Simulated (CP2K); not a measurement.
# Si2N2H8O (SMILES N[SiH2]O[SiH2]N): GFN2-xTB

Aim: the energy change on altering one bond length of Si2N2H8O at GFN2-xTB, from 2 runs. 

Program for the calculation: CP2K 2026.2.

3 further runs of the same task are left out: 3 set aside as unsound or not needed.

## Step 1: The structure to begin with

Si2N2H8O: 13 atoms, total charge 0, spin state singlet. As SMILES, `N[SiH2]O[SiH2]N`. Geometry: a rough force-field guess. This is one conformer, not always the lowest.

Bond lengths: N1–Si2 1.695 Å, Si2–O3 1.630 Å, O3–Si4 1.609 Å, Si4–N5 1.641 Å, N1–H6 1.050 Å, N1–H7 0.977 Å, Si2–H8 1.474 Å, Si2–H9 1.476 Å, Si4–H10 1.462 Å, Si4–H11 1.559 Å, N5–H12 1.044 Å, N5–H13 0.964 Å. Some angles: N1–Si2–O3 103.9°, Si2–O3–Si4 139.9°, O3–Si4–N5 109.0°, N1–Si2–H8 105.5°, N1–Si2–H9 109.8°, O3–Si2–H8 111.2°, O3–Si2–H9 108.7°, Si2–N1–H6 107.4°, Si2–N1–H7 112.6°, O3–Si4–H10 113.5°.

## Step 2: The energy at GFN2-xTB

run.inp reads:

```
&FORCE_EVAL
  METHOD QS
  &DFT
    CHARGE 0
    MULTIPLICITY 1
    &QS
      METHOD XTB
      EPS_DEFAULT 1.0E-10
      &XTB
        GFN_TYPE TBLITE
        &TBLITE
          METHOD GFN2
        &END TBLITE
        CHECK_ATOMIC_CHARGES F
      &END XTB
    &END QS
    &POISSON
      PERIODIC NONE
      POISSON_SOLVER ANALYTIC
    &END POISSON
    &SCF
      SCF_GUESS ATOMIC
      EPS_SCF 1.0E-07
      MAX_SCF 150
      ADDED_MOS 8
      &DIAGONALIZATION
        ALGORITHM STANDARD
      &END DIAGONALIZATION
      &MIXING
        METHOD DIRECT_P_MIXING
        ALPHA 0.4
      &END MIXING
      &SMEAR ON
        METHOD FERMI_DIRAC
        ELECTRONIC_TEMPERATURE [K] 300
      &END SMEAR
    &END SCF
    &PRINT
      &MOMENTS
        PERIODIC F
        REFERENCE COM
        MAX_MOMENT 1
      &END MOMENTS
      &MO ON
        ENERGIES T
        OCCUPATION_NUMBERS T
        NDIGITS 6
        &EACH
          QS_SCF 0
        &END EACH
        ADD_LAST NUMERIC
      &END MO
      &HIRSHFELD OFF
      &END HIRSHFELD
    &END PRINT
  &END DFT
  &SUBSYS
    &CELL
      ABC [angstrom] 11.8 13.1 13.3
      PERIODIC NONE
    &END CELL
    &COORD
      UNIT bohr
      N      1.6399043     3.6097548    -2.9355006
      Si    -0.5973424     1.3239421    -2.7620237
      O     -0.0805023    -0.0113384    -0.0355269
      Si    -1.0521995    -2.3695276     1.6211960
      N      0.5557685    -2.4727066     4.2704031
      H      1.3184619     4.8711470    -1.4378926
      H      3.3529411     2.9400359    -2.7701495
      H     -0.0434637    -0.4214089    -4.8616984
      H     -3.1333549     2.4840450    -2.7219615
      H     -0.8152279    -4.7974477     0.3238991
      H     -3.8633561    -1.8936945     2.3665040
      H      0.4512666    -0.7290563     5.1872982
      H      2.3056548    -2.5995073     3.7836096
    &END COORD
    &TOPOLOGY
      &CENTER_COORDINATES
      &END CENTER_COORDINATES
    &END TOPOLOGY
  &END SUBSYS
&END FORCE_EVAL
&GLOBAL
  PROJECT_NAME run
  RUN_TYPE ENERGY
  PRINT_LEVEL MEDIUM
&END GLOBAL
```

Run with:

```console
$ OMP_NUM_THREADS=1 cp2k.psmp -i run.inp > run.out 2>&1
```

What it wrote:

```text
CP2K| version string:                                       CP2K version 2026.2
[...]
 GLOBAL| Method name                                                        CP2K
[...]
 GLOBAL| Run type                                                         ENERGY
[...]
                             - Atoms:                                         13
[...]
                             - Spherical basis functions:                     38
[...]
 Number of electrons:                                                         32
[...]
  *** SCF run converged in    20 steps ***
[...]
  Fermi energy:                                                -0.19784581877110
[...]
 TB_DIPOLE| Moment [Debye]          0.71872096       0.39053951      -0.06387181
 TB_DIPOLE| Derivative [a.u.]       0.00000000       0.00000000       0.00000000
[...]
 ENERGY| Total FORCE_EVAL ( QS ) energy [hartree]            -17.562905873484297
[...]
```

Run time: 0.3 s. Hardware: 1 thread of Arm Neoverse V1, shared host.

## Step 3: The distorted shape, same level

job.inp reads:

```
&FORCE_EVAL
 METHOD QS
 &DFT
  ! Quickstep
  &QS
   METHOD XTB
   EPS_DEFAULT 1.0E-10
   &XTB
    GFN_TYPE TBLITE
    &TBLITE
     METHOD GFN2
    &END
    CHECK_ATOMIC_CHARGES F
   &END
  &END
  &POISSON
   PERIODIC NONE
   POISSON_SOLVER ANALYTIC
  &END
  ! self-consistent field
  &SCF
   SCF_GUESS ATOMIC
   EPS_SCF 1.0E-07
   MAX_SCF 150
   ADDED_MOS 8
   &DIAGONALIZATION
    ALGORITHM STANDARD
   &END
   &MIXING
    METHOD DIRECT_P_MIXING
    ALPHA 0.4
   &END
   &SMEAR ON
    METHOD FERMI_DIRAC
    ELECTRONIC_TEMPERATURE [K] 300
   &END
  &END
  ! extra output
  &PRINT
   &MOMENTS
    PERIODIC F
    REFERENCE COM
    MAX_MOMENT 1
   &END
   &MO ON
    ENERGIES T
    OCCUPATION_NUMBERS T
    NDIGITS 6
    &EACH
     QS_SCF 0
    &END
    ADD_LAST NUMERIC
   &END
   &HIRSHFELD OFF
   &END
  &END
 &END
 ! structure
 &SUBSYS
  ! vacuum box
  &CELL
   ABC 11.8 13 13.3
   PERIODIC NONE
  &END
  &COORD
   UNIT bohr
   N      1.6635996     3.3669893    -3.0652170
   Si    -0.5736472     1.0811766    -2.8917402
   O     -0.0568071    -0.2541039    -0.1652433
   Si    -1.0285042    -2.6122931     1.4914796
   N      0.5794637    -2.7154722     4.1406866
   H      1.3421572     4.6283815    -1.5676091
   H      3.3766363     2.6972703    -2.8998660
   H     -0.0197684    -0.6641745    -4.9914149
   H     -3.1096596     2.2412794    -2.8516780
   H     -0.8152279    -4.7974477     0.3238991
   H     -3.8396608    -2.1364601     2.2367876
   H      0.4749619    -0.9718219     5.0575817
   H      2.3293501    -2.8422728     3.6538932
  &END
  &TOPOLOGY
   &CENTER_COORDINATES
   &END
  &END
 &END
&END

&GLOBAL
 PROJECT job
 RUN_TYPE ENERGY
 PRINT_LEVEL MEDIUM
&END
```

Run with:

```console
$ OMP_NUM_THREADS=1 cp2k.psmp -i job.inp -o job.out
```

What it wrote:

```text
CP2K| version string:                                       CP2K version 2026.2
[...]
 GLOBAL| Method name                                                        CP2K
[...]
 GLOBAL| Run type                                                         ENERGY
[...]
                             - Atoms:                                         13
[...]
                             - Spherical basis functions:                     38
[...]
 Number of electrons:                                                         32
[...]
  *** SCF run converged in    20 steps ***
[...]
  Fermi energy:                                                -0.19745272398373
[...]
 TB_DIPOLE| Moment [Debye]          0.74863352       0.14033348      -0.19156963
 TB_DIPOLE| Derivative [a.u.]       0.00000000       0.00000000       0.00000000
[...]
 ENERGY| Total FORCE_EVAL ( QS ) energy [hartree]            -17.552634091205704
[...]
```

Run time: 0.3 s. Hardware: 1 thread of Arm Neoverse V1, shared host.

## Step 4: What came out

Level: GFN2-xTB.

```
                                                           quantity         value
                                          first shape: total energy  -17.56291 Eh
             first shape: dipole moment (from atomic charges alone)        0.82 D
                                           first shape: HOMO energy     -10.65 eV
                                           first shape: LUMO energy      -4.51 eV
                                         first shape: HOMO–LUMO gap       6.14 eV
                                      distorted shape: total energy  -17.55263 Eh
         distorted shape: dipole moment (from atomic charges alone)        0.79 D
                                       distorted shape: HOMO energy     -10.62 eV
                                       distorted shape: LUMO energy      -4.49 eV
                                     distorted shape: HOMO–LUMO gap       6.13 eV
energy change with the Si4–H10 bond shortened from 1.462 to 1.316 Å      0.280 eV
```

With the Si4–H10 bond shortened from 1.462 to 1.316 Å the energy rises by 0.28 eV (6.4 kcal/mol). The first shape isn't relaxed at this level, so the change isn't measured from a minimum. The dipole (first shape) comes from point charges on the atoms alone, without atomic dipoles, so it is partial. The dipole (distorted shape) comes from point charges on the atoms alone, without atomic dipoles, so it is partial.
